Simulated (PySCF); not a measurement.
# C₅H₁₀N₂: runs on many settings, part 2 of 2

PySCF 2.14.0. Atoms count from 0.

## 5. J couplings: wB97X-D/def2-SVPD

The job: settings as JSON, then the geometry in Å.

```
{"job": {"kind": "j", "xc": "wB97X-D", "basis": "def2-SVPD", "scf": {"level_shift": 2.0, "max_cycle": 57}}, "charge": 0, "multiplicity": 1}
C      3.106159     0.868194     0.628200
C      1.795916     0.242153     0.943640
N      0.716905     0.844198     0.731762
C     -0.536348     0.210294     1.028393
C     -1.326580     0.081371    -0.235749
N     -1.886863    -0.996729    -0.541429
C     -2.637816    -1.107019    -1.752095
H      3.718247     0.919964     1.527606
H      3.638021     0.257750    -0.100651
H      2.957538     1.866666     0.228113
H      1.836584    -0.771365     1.373988
H     -0.430489    -0.778550     1.500355
H     -1.082886     0.879261     1.704443
H     -1.355277     0.985066    -0.860898
H     -3.662493    -1.377132    -1.494022
H     -2.641409    -0.187371    -2.353439
H     -2.216208    -1.924720    -2.338128
```

With the program's defaults for keys left out, this is: wB97X-D/def2-SVPD indirect spin-spin coupling, non-relativistic, gas phase.

The program printed:

```text
final grid: 131744 points
cycle   1  E = -305.2708349832  dE =  1.351e+00  |g| = 1.249e+00  |ddm| = 4.816e+00
cycle   2  E = -305.5868216256  dE = -3.160e-01  |g| = 5.072e-01  |ddm| = 1.539e+00
cycle   3  E = -305.6426831931  dE = -5.586e-02  |g| = 3.288e-01  |ddm| = 6.248e-01
cycle   4  E = -305.6690583469  dE = -2.638e-02  |g| = 2.223e-01  |ddm| = 3.642e-01
cycle   5  E = -305.6823537856  dE = -1.330e-02  |g| = 1.595e-01  |ddm| = 2.804e-01
cycle   6  E = -305.6894224971  dE = -7.069e-03  |g| = 1.187e-01  |ddm| = 2.049e-01
cycle   7  E = -305.6934623158  dE = -4.040e-03  |g| = 9.269e-02  |ddm| = 1.599e-01
cycle   8  E = -305.6958710747  dE = -2.409e-03  |g| = 7.339e-02  |ddm| = 1.253e-01
cycle   9  E = -305.6973431755  dE = -1.472e-03  |g| = 6.009e-02  |ddm| = 1.118e-01
cycle  10  E = -305.6982754240  dE = -9.322e-04  |g| = 4.907e-02  |ddm| = 9.693e-02
cycle  11  E = -305.6988666750  dE = -5.913e-04  |g| = 4.037e-02  |ddm| = 8.429e-02
cycle  12  E = -305.6992435692  dE = -3.769e-04  |g| = 3.334e-02  |ddm| = 6.719e-02
cycle  13  E = -305.6994893181  dE = -2.457e-04  |g| = 2.757e-02  |ddm| = 5.498e-02
cycle  14  E = -305.6996520737  dE = -1.628e-04  |g| = 2.274e-02  |ddm| = 4.286e-02
cycle  15  E = -305.6997581768  dE = -1.061e-04  |g| = 1.874e-02  |ddm| = 3.198e-02
cycle  16  E = -305.6998276710  dE = -6.949e-05  |g| = 1.541e-02  |ddm| = 2.445e-02
cycle  17  E = -305.6998732636  dE = -4.559e-05  |g| = 1.270e-02  |ddm| = 1.891e-02
cycle  18  E = -305.6999034803  dE = -3.022e-05  |g| = 1.043e-02  |ddm| = 1.520e-02
cycle  19  E = -305.6999234068  dE = -1.993e-05  |g| = 8.566e-03  |ddm| = 1.212e-02
cycle  20  E = -305.6999366770  dE = -1.327e-05  |g| = 7.023e-03  |ddm| = 9.969e-03
cycle  21  E = -305.6999455108  dE = -8.834e-06  |g| = 5.751e-03  |ddm| = 7.879e-03
cycle  22  E = -305.6999513981  dE = -5.887e-06  |g| = 4.705e-03  |ddm| = 6.353e-03
cycle  23  E = -305.6999553426  dE = -3.945e-06  |g| = 3.849e-03  |ddm| = 5.010e-03
cycle  24  E = -305.6999579888  dE = -2.646e-06  |g| = 3.153e-03  |ddm| = 3.920e-03
cycle  25  E = -305.6999597657  dE = -1.777e-06  |g| = 2.581e-03  |ddm| = 3.080e-03
cycle  26  E = -305.6999609602  dE = -1.194e-06  |g| = 2.120e-03  |ddm| = 2.431e-03
cycle  27  E = -305.6999617630  dE = -8.028e-07  |g| = 1.745e-03  |ddm| = 1.958e-03
cycle  28  E = -305.6999623046  dE = -5.417e-07  |g| = 1.437e-03  |ddm| = 1.567e-03
cycle  29  E = -305.6999626692  dE = -3.645e-07  |g| = 1.182e-03  |ddm| = 1.280e-03
cycle  30  E = -305.6999629137  dE = -2.445e-07  |g| = 9.712e-04  |ddm| = 1.031e-03
cycle  31  E = -305.6999630777  dE = -1.641e-07  |g| = 7.947e-04  |ddm| = 8.239e-04
cycle  32  E = -305.6999631875  dE = -1.098e-07  |g| = 6.481e-04  |ddm| = 6.598e-04
cycle  33  E = -305.6999632608  dE = -7.327e-08  |g| = 5.279e-04  |ddm| = 5.295e-04
cycle  34  E = -305.6999633098  dE = -4.901e-08  |g| = 4.303e-04  |ddm| = 4.282e-04
cycle  35  E = -305.6999633427  dE = -3.285e-08  |g| = 3.513e-04  |ddm| = 3.451e-04
cycle  36  E = -305.6999633648  dE = -2.217e-08  |g| = 2.878e-04  |ddm| = 2.817e-04
cycle  37  E = -305.6999633799  dE = -1.509e-08  |g| = 2.365e-04  |ddm| = 2.285e-04
cycle  38  E = -305.6999633902  dE = -1.022e-08  |g| = 1.944e-04  |ddm| = 1.851e-04
cycle  39  E = -305.6999633971  dE = -6.939e-09  |g| = 1.603e-04  |ddm| = 1.515e-04
cycle  40  E = -305.6999634018  dE = -4.723e-09  |g| = 1.321e-04  |ddm| = 1.237e-04
cycle  41  E = -305.6999634050  dE = -3.212e-09  |g| = 1.088e-04  |ddm| = 1.003e-04
cycle  42  E = -305.6999634072  dE = -2.181e-09  |g| = 8.931e-05  |ddm| = 8.133e-05
cycle  43  E = -305.6999634087  dE = -1.477e-09  |g| = 7.313e-05  |ddm| = 6.574e-05
cycle  44  E = -305.6999634097  dE = -9.936e-10  |g| = 5.980e-05  |ddm| = 5.346e-05
cycle  45  E = -305.6999634104  dE = -6.728e-10  |g| = 4.891e-05  |ddm| = 4.345e-05
cycle  46  E = -305.6999634108  dE = -4.529e-10  |g| = 4.015e-05  |ddm| = 3.586e-05
cycle  47  E = -305.6999634111  dE = -3.092e-10  |g| = 3.304e-05  |ddm| = 2.944e-05
cycle  48  E = -305.6999634113  dE = -2.136e-10  |g| = 2.721e-05  |ddm| = 2.414e-05
level shift removed, Fock matrix diagonalised once more
converged SCF energy = -305.6999634113

Indirect spin-spin couplings (Hz)
  i      j    bonds     total        FC       PSO       DSO        SD
  0 C    1 C    1    104.152   105.242    -1.289     0.199         -
  0 C    2 N    2    -14.746   -15.071     0.351     0.017    -0.042
  0 C    3 C    3     14.304    14.402    -0.017    -0.081         -
  0 C    4 C    4     -1.812    -1.817     0.037    -0.032         -
  0 C    7 H    1    147.465   145.736     1.099     0.630         -
  0 C    8 H    1    147.180   145.448     1.098     0.633         -
  0 C    9 H    1    154.348   152.841     0.857     0.650         -
  0 C   10 H    2     12.768    13.066     0.005    -0.302         -
  0 C   11 H    4     -0.498    -0.416     0.173    -0.255         -
  0 C   12 H    4     -1.871    -1.781     0.202    -0.292         -
  1 C    2 N    1    -44.298   -49.456     6.974    -0.074    -1.742
  1 C    3 C    2     -6.185    -5.760    -0.376    -0.049         -
  1 C    4 C    3     10.533    10.439     0.132    -0.038         -
  1 C    5 N    4     -0.540    -0.448    -0.055     0.014    -0.052
  1 C    6 C    5      0.385     0.393     0.031    -0.039         -
  1 C    7 H    2    -11.727   -11.597    -0.007    -0.122         -
  1 C    8 H    2    -12.025   -11.915     0.005    -0.115         -
  1 C    9 H    2     -9.136    -8.758    -0.211    -0.167         -
  1 C   10 H    1    179.747   179.289    -0.549     1.007         -
  1 C   11 H    3     10.539    10.901    -0.453     0.090         -
  1 C   12 H    3     10.650    10.943     0.167    -0.460         -
  1 C   13 H    4     -0.306    -0.264     0.208    -0.251         -
  2 N    3 C    1     -9.416    -9.594     0.701    -0.100    -0.423
  2 N    4 C    2     -0.918    -1.078     0.110    -0.027     0.076
  2 N    5 N    3      2.151     2.071     0.088    -0.008    -0.000
  2 N    6 C    4      0.670     0.668    -0.024     0.017     0.009
  2 N    7 H    3     -5.163    -5.432     0.091     0.160     0.018
  2 N    8 H    3     -5.552    -5.807     0.087     0.156     0.012
  2 N    9 H    3     -3.704    -3.972     0.291    -0.048     0.025
  2 N   10 H    2      5.505     3.998     1.301     0.225    -0.019
  2 N   11 H    2      2.029     1.800     0.129     0.089     0.011
  2 N   12 H    2      4.904     4.775     0.128     0.015    -0.015
  2 N   13 H    3     -1.724    -1.749     0.096    -0.085     0.014
  2 N   14 H    5     -0.925    -0.949    -0.060     0.087    -0.003
  2 N   16 H    5     -1.284    -1.294    -0.054     0.053     0.010
  3 C    4 C    1    112.745   113.656    -1.172     0.261         -
  3 C    5 N    2    -16.279   -16.557     0.298     0.005    -0.025
  3 C    6 C    3     15.649    15.719     0.008    -0.078         -
  3 C    7 H    4     -1.439    -1.357     0.193    -0.274         -
  3 C    8 H    4     -1.560    -1.474     0.189    -0.275         -
  3 C    9 H    4     -0.463    -0.378     0.177    -0.262         -
  3 C   10 H    3     12.431    12.585    -0.223     0.070         -
  3 C   11 H    1    155.716   154.439     0.240     1.037         -
  3 C   12 H    1    161.024   159.631     0.404     0.989         -
  3 C   13 H    2      9.557     9.761    -0.061    -0.143         -
  3 C   14 H    4     -2.030    -1.952     0.173    -0.251         -
  3 C   15 H    4     -0.539    -0.471     0.161    -0.228         -
  3 C   16 H    4     -1.766    -1.692     0.184    -0.259         -
  4 C    5 N    1    -45.207   -50.447     7.097    -0.074    -1.783
  4 C    6 C    2     -7.888    -7.454    -0.361    -0.072         -
  4 C    7 H    5      2.488     2.537     0.151    -0.200         -
  4 C    8 H    5      2.959     2.968     0.074    -0.083         -
  4 C   10 H    4     -2.099    -2.080     0.079    -0.098         -
  4 C   11 H    2     -7.421    -7.155    -0.222    -0.044         -
  4 C   12 H    2    -16.200   -16.175    -0.034     0.008         -
  4 C   13 H    1    186.035   185.620    -0.666     1.081         -
  4 C   14 H    3     11.042    11.342     0.166    -0.466         -
  4 C   15 H    3     10.716    11.118    -0.457     0.055         -
  4 C   16 H    3     11.137    11.438     0.174    -0.475         -
  5 N    6 C    1     -8.355    -8.603     0.713    -0.079    -0.386
  5 N    8 H    6     -0.311    -0.312    -0.023     0.033    -0.010
  5 N   11 H    3     -3.447    -3.647     0.256    -0.067     0.011
  5 N   12 H    3     -4.317    -4.511     0.097     0.126    -0.029
  5 N   13 H    2      5.587     4.123     1.270     0.235    -0.041
  5 N   14 H    2      3.783     3.666     0.078     0.061    -0.023
  5 N   15 H    2      1.356     1.107     0.113     0.128     0.008
  5 N   16 H    2      3.241     3.105     0.099     0.059    -0.022
  6 C    8 H    7      0.198     0.219     0.051    -0.072         -
  6 C   11 H    4     -0.717    -0.634     0.191    -0.275         -
  6 C   12 H    4     -2.055    -1.972     0.208    -0.290         -
  6 C   13 H    3     13.671    13.852    -0.153    -0.028         -
  6 C   14 H    1    163.895   162.627     0.588     0.680         -
  6 C   15 H    1    151.038   149.727     0.588     0.722         -
  6 C   16 H    1    165.300   164.036     0.583     0.681         -
  7 H    8 H    2    -15.640   -15.167     2.234    -2.707         -
  7 H    9 H    2    -11.816   -11.241     2.236    -2.811         -
  7 H   10 H    3      2.017     2.165     0.493    -0.641         -
  7 H   11 H    5     -0.181     0.017     0.540    -0.739         -
  7 H   12 H    5      2.605     2.836     0.608    -0.839         -
  7 H   13 H    6     -0.294    -0.079     0.594    -0.808         -
  7 H   14 H    8     -0.195    -0.036     0.455    -0.614         -
  8 H    9 H    2    -11.934   -11.365     2.222    -2.790         -
  8 H   10 H    3      1.892     2.054     0.518    -0.680         -
  8 H   11 H    5     -0.190     0.019     0.571    -0.780         -
  8 H   12 H    5      2.358     2.729     0.948    -1.319         -
  8 H   13 H    6     -0.206    -0.108     0.278    -0.377         -
  9 H   10 H    3      6.068     7.041     1.949    -2.921         -
  9 H   11 H    5     -0.292     0.068     0.891    -1.251         -
 10 H   11 H    4      0.342    -0.227    -1.495     2.065         -
 10 H   12 H    4     -2.610    -2.206     0.877    -1.281         -
 10 H   13 H    5     -0.191     0.131     0.849    -1.171         -
 11 H   12 H    2    -11.741   -11.308     1.580    -2.012         -
 11 H   13 H    3      4.236     5.136     1.814    -2.714         -
 11 H   14 H    5      0.162     0.364     0.590    -0.791         -
 11 H   15 H    5     -0.265     0.087     0.878    -1.230         -
 11 H   16 H    5      0.252     0.428     0.505    -0.681         -
 12 H   13 H    3      1.737     1.856     0.504    -0.623         -
 12 H   14 H    5      3.111     3.311     0.524    -0.725         -
 12 H   15 H    5     -0.197     0.018     0.596    -0.811         -
 12 H   16 H    5      2.611     2.974     0.943    -1.306         -
 13 H   14 H    4     -2.800    -2.390     0.905    -1.315         -
 13 H   15 H    4      0.350    -0.138    -1.324     1.812         -
 13 H   16 H    4     -2.713    -2.295     0.915    -1.333         -
 14 H   15 H    2    -10.458    -9.867     2.060    -2.652         -
 14 H   16 H    2    -16.339   -15.777     2.070    -2.632         -
 15 H   16 H    2    -10.227    -9.634     2.056    -2.649         -
```

It took 1.8 min on 1 thread of Arm Neoverse V2, shared host; peak memory 1 GiB.

Despite a large level shift, the SCF converged in 48 cycles.

This basis has no tight s functions, so the Fermi-contact terms are rough.

Beyond four bonds or across contacts, the largest of 1 Hz or more: H12–H14 3.1 Hz, C4–H8 3.0 Hz, H12–H16 2.6 Hz, H7–H12 2.6 Hz.

Couplings of 1 Hz or more over one to four bonds, nine at most for each number, with means over like pairs (isotopes 13C, 1H, 15N):

| pair | bonds | J (Hz) | Fermi contact (Hz) | dihedral (°) |
| --- | --- | --- | --- | --- |
| C4–H13 | 1 | 186.0 | 185.6 | – |
| C1–H10 | 1 | 179.7 | 179.3 | – |
| C6–H14 | 1 | 160.1 | 158.8 | – |
| C3–H11 | 1 | 158.4 | 157.0 | – |
| C0–H7 | 1 | 149.7 | 148.0 | – |
| C3–C4 | 1 | 112.7 | 113.7 | – |
| C0–C1 | 1 | 104.2 | 105.2 | – |
| C4–N5 | 1 | -45.2 | -50.4 | – |
| C1–N2 | 1 | -44.3 | -49.5 | – |
| C3–N5 | 2 | -16.3 | -16.6 | – |
| C0–N2 | 2 | -14.7 | -15.1 | – |
| H7–H8 | 2 | -13.1 | -12.6 | – |
| C0–H10 | 2 | 12.8 | 13.1 | – |
| H14–H15 | 2 | -12.3 | -11.8 | – |
| C4–H11 | 2 | -11.8 | -11.7 | – |
| H11–H12 | 2 | -11.7 | -11.3 | – |
| C1–H7 | 2 | -11.0 | -10.8 | – |
| C3–H13 | 2 | 9.6 | 9.8 | – |
| C3–C6 | 3 | 15.6 | 15.7 | -180 |
| C0–C3 | 3 | 14.3 | 14.4 | 179 |
| C6–H13 | 3 | 13.7 | 13.9 | -1 |
| C3–H10 | 3 | 12.4 | 12.6 | -1 |
| C4–H14 | 3 | 11.0 | 11.3 | – |
| C1–H11 | 3 | 10.6 | 10.9 | – |
| C1–C4 | 3 | 10.5 | 10.4 | -119 |
| N2–H7 | 3 | -4.8 | -5.1 | – |
| N5–H11 | 3 | -3.9 | -4.1 | – |
| C4–H10 | 4 | -2.1 | -2.1 | – |
| C0–C4 | 4 | -1.8 | -1.8 | – |
| H13–H14 | 4 | -1.7 | -1.6 | – |
| C3–H14 | 4 | -1.4 | -1.4 | – |
| C6–H11 | 4 | -1.4 | -1.3 | – |
| C0–H11 | 4 | -1.2 | -1.1 | – |
| C3–H7 | 4 | -1.2 | -1.1 | – |
| H10–H11 | 4 | -1.1 | -1.2 | – |

Means hide unlike values in this fixed geometry: C4–H11 from -16.2 to -7.4 Hz. They hold only if the pairs exchange fast.

The spin-dipole term was solved for some atoms only; pairs without it lack that part.

Quadrupole couplings from the field gradients of the same density:

```csv
atom,isotope,eQq/h (MHz),η
N5,14N,-4.869,0.36
N2,14N,-4.685,0.31
```

Joined with the shifts from before (LC-wPBE/ANO-RCC-VDZP, unscaled), the couplings predict the line list below for 600 MHz.

1H NMR δ 8.12 (tq, J = 3.0, 1.7 Hz, 1H), 7.95 (qt, J = 3.3, 1.1 Hz, 1H), 4.16 (dd, J = 3.0, 1.1 Hz, 2H), 3.38 (d, J = 1.7 Hz, 3H), 1.88 (d, J = 3.3 Hz, 3H). The letters are first-order; like nuclei with unlike couplings give more lines.

## 6. Excited states and response: BHandHLYP/Sadlej pVTZ in tetrahydrofuran

Same as in step 5 but for these lines:

```diff
@@ -1,2 +1,2 @@
-{"job": {"kind": "j", "xc": "wB97X-D", "basis": "def2-SVPD", "scf": {"level_shift": 2.0, "max_cycle": 57}}, "charge": 0, "multiplicity": 1}
+{"job": {"kind": "uv", "xc": "BHandHLYP", "basis": "Sadlej pVTZ", "solvent": "tetrahydrofuran", "nstates": 6, "ntriplets": 5, "tda": false}, "charge": 0, "multiplicity": 1}
 C      3.106159     0.868194     0.628200
```

Method: TDDFT BHandHLYP/Sadlej pVTZ, vertical, IEF-PCM tetrahydrofuran (non-equilibrium linear response), core orbitals frozen in the response.

The program printed:

```text
coarse grid: 13760 points
cycle   1  E = -305.8279573116  dE =  1.035e+00  |g| = 3.927e-01  |ddm| = 3.029e+01
cycle   2  E = -305.8388643863  dE = -1.091e-02  |g| = 3.961e-01  |ddm| = 3.526e+00
cycle   3  E = -305.8711842640  dE = -3.232e-02  |g| = 6.154e-02  |ddm| = 1.271e+00
cycle   4  E = -305.8720827910  dE = -8.985e-04  |g| = 2.203e-02  |ddm| = 4.771e-01
cycle   5  E = -305.8722007283  dE = -1.179e-04  |g| = 4.146e-03  |ddm| = 1.481e-01
cycle   6  E = -305.8722058436  dE = -5.115e-06  |g| = 1.857e-03  |ddm| = 2.804e-02
final grid: 131744 points
cycle   7  E = -305.8873716812  dE = -1.451e-05  |g| = 3.138e-03  |ddm| = 4.125e-01
cycle   8  E = -305.8873716135  dE =  6.766e-08  |g| = 3.389e-03  |ddm| = 6.612e-02
cycle   9  E = -305.8873740828  dE = -2.469e-06  |g| = 5.487e-04  |ddm| = 1.481e-02
cycle  10  E = -305.8873741512  dE = -6.839e-08  |g| = 8.825e-05  |ddm| = 3.414e-03
cycle  11  E = -305.8873741542  dE = -3.009e-09  |g| = 2.074e-05  |ddm| = 1.260e-03
cycle  12  E = -305.8873741544  dE = -1.580e-10  |g| = 9.365e-06  |ddm| = 1.571e-04
converged SCF energy = -305.8873741544

Static polarisability (au): isotropic 100.456, principal 83.179 94.760 123.429

Singlet excitations
state   eV       nm        f      main configurations
  1   5.4183    228.8   0.00300   H->L+4 0.36, H->L+3 0.12
  2   5.5686    222.6   0.00085   H-1->L+4 0.21, H-1->L+3 0.18, H->L+9 0.10
  3   7.0932    174.8   0.07154   H->L 0.57, H->L+1 0.14
  4   7.1828    172.6   0.06226   H-1->L 0.33, H->L+1 0.10
  5   7.4460    166.5   0.03814   H->L+2 0.51, H->L+3 0.24
  6   7.4936    165.5   0.14490   H->L+3 0.25, H->L+2 0.15, H->L+1 0.12

Triplet excitations (Tamm-Dancoff, eV): 4.6499 4.8048 4.8731 4.9601 6.9532
```

It took 50 s on 1 thread of Arm Neoverse V2, shared host; peak memory 1.1 GiB.

This run: HOMO -8.54 eV, LUMO 0.44 eV; lowest singlet 5.42 eV.

## 7. Run by run: electronic excitations

Excitations and ground-state properties, with basis size and wall time:

| run | lowest singlet (eV) | brightest (eV) | f | gap (eV) | α (Å³) | μ (D) | functions | time |
| --- | --- | --- | --- | --- | --- | --- | --- | --- |
| OLYP/IGLO-II | 4.51 | 6.32 | 0.019 | 4.35 | 11.67 | 0.67 | 214 | 29 s |
| BHandHLYP/Sadlej pVTZ in tetrahydrofuran | 5.42 | 7.49 | 0.145 | 8.98 | 14.89 | 1.24 | 258 | 50 s |

## 8. Comparing the runs: NMR shifts

Shifts (ppm) of some atoms, chosen among heavy atoms and hydrogens apart, means over like atoms, with basis size and wall time:

```
                 run     C4    C3    C6   H11   H14     N2     N5  functions  time
LC-wPBE/ANO-RCC-VDZP  168.3  68.2  46.3  4.16  3.38  356.5  354.8        148  55 s
  BHandHLYP/6-311G**  165.7  71.1  49.2  4.40  3.54  374.1  373.5        186  18 s
```

## 9. Results

This closing draws on all 2 parts.

```
                                                                     quantity                               value
                                                lowest singlet (OLYP/IGLO-II)         4.51 eV (275 nm), f = 0.012
                                     brightest single state of those computed         state 6, 6.32 eV, f = 0.019
                                                               lowest triplet                             4.08 eV
                                13C shifts against TMS (LC-wPBE/ANO-RCC-VDZP)  168.3, 165.1, 68.2, 46.3, 23.9 ppm
1H shifts against TMS (LC-wPBE/ANO-RCC-VDZP, means over atoms taken as alike)    8.12, 7.95, 4.16, 3.38, 1.88 ppm
                                15N shifts against NH3 (LC-wPBE/ANO-RCC-VDZP)                    356.5, 354.8 ppm
                            largest coupling of the table (wB97X-D/def2-SVPD)            1J(C,H) C4–H13, 186.0 Hz
                                                  range of the lowest singlet                     4.51 to 5.42 eV
                                                     range of the shift of N5                  354.8 to 373.5 ppm
```

**Reading.** Single values in the summary come from the first sound run of each kind (OLYP/IGLO-II; LC-wPBE/ANO-RCC-VDZP; wB97X-D/def2-SVPD), which need not be the best level. The first singlet state (HOMO→LUMO 0.96) lies at 4.51 eV and is weak; of the 6 states computed, the strongest absorption comes from state 6 at 6.32 eV (the last computed, so partners may be missing). The lowest triplet lies 0.43 eV below the lowest singlet (triplets in Tamm-Dancoff, singlets in full TDDFT). At OLYP/IGLO-II, states above −ε(HOMO) (5.39 eV) lie where TDDFT describes them poorly and they hang on the basis; the brightest is among them. At LC-wPBE/ANO-RCC-VDZP: Shielding is most anisotropic at N5 (span 684 ppm, paramagnetic term -399 ppm). Of the pairs tabulated at wB97X-D/def2-SVPD, C4–H13 couples most strongly (186.0 Hz; Fermi contact 185.6 Hz). Couplings across rotatable bonds belong to this one conformer; where others are populated, the observed values are averages. The lowest singlet runs from 4.51 eV (OLYP/IGLO-II) to 5.42 eV (BHandHLYP/Sadlej pVTZ in tetrahydrofuran), while the orbital gap spans 4.35 to 8.98 eV. The lowest state need not be the same one in every run. In ppm, N5 moves most: its shift spreads over 18.7 ppm, from 354.8 (LC-wPBE/ANO-RCC-VDZP) to 373.5 (BHandHLYP/6-311G**). Couplings from bases without tight functions are rough.
